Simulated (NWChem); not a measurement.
# C2H2Cl2 cation, doublet; SMILES of the neutral closed-shell parent C(=C\Cl)/Cl

```xyz
6

Cl     0.0468    -2.1087     0.0000
C     -0.4624    -0.5244     0.0000
C      0.4624     0.5244     0.0000
Cl    -0.0468     2.1087     0.0000
H     -1.5366    -0.3483     0.0000
H      1.5366     0.3483     0.0000
```
Atoms are numbered in this order, from 1.

Computed with NWChem. Pople sets run with spherical d functions. Spin-unrestricted. Medium grid unless said otherwise, to which SCAN and Minnesota functionals are sensitive. In the optimisation the excess spin sits in au (C2h, its own frame). Structure relaxed at the B3LYP/6-31G* (spherical d), spin-unrestricted level. The spin multiplicity was typed, not searched, and may not be the lowest. No stability test was run on the SCF state. Total energies of different functionals are on different scales.

| level | energy (Ha) | highest occupied level (eV) | lowest empty minus highest occupied level, either spin (eV) | <S²> |
|---|---|---|---|---|
| B3LYP/6-31G* | -997.4292 | -13.84 | 2.36 | 0.752 |
| PBE/6-31G* | -996.9304 | -12.88 | 0.77 | 0.751 |
| HCTH/407/6-31G* | -997.5297 | -13.14 | 0.88 | 0.751 |
| r2SCAN/6-31G* | -997.2965 | -13.27 | 1.23 | 0.752 |
| B97-D/6-31G* | -997.4044 | -12.88 | 0.86 | 0.752 |
| BP86/6-31G* | -997.4890 | -12.96 | 0.76 | 0.751 |
| M06-2X/6-31G* | -997.3181 | -15.21 | 4.70 | 0.755 |
| B3PW91/6-31G* | -997.2932 | -13.95 | 2.41 | 0.752 |
| TPSS/6-31G* | -997.4650 | -12.99 | (withheld) | 0.751 |

Question: Fill in the missing entries.

Answer: 
- TPSS/6-31G*, lowest empty minus highest occupied level, either spin (eV): 0.96
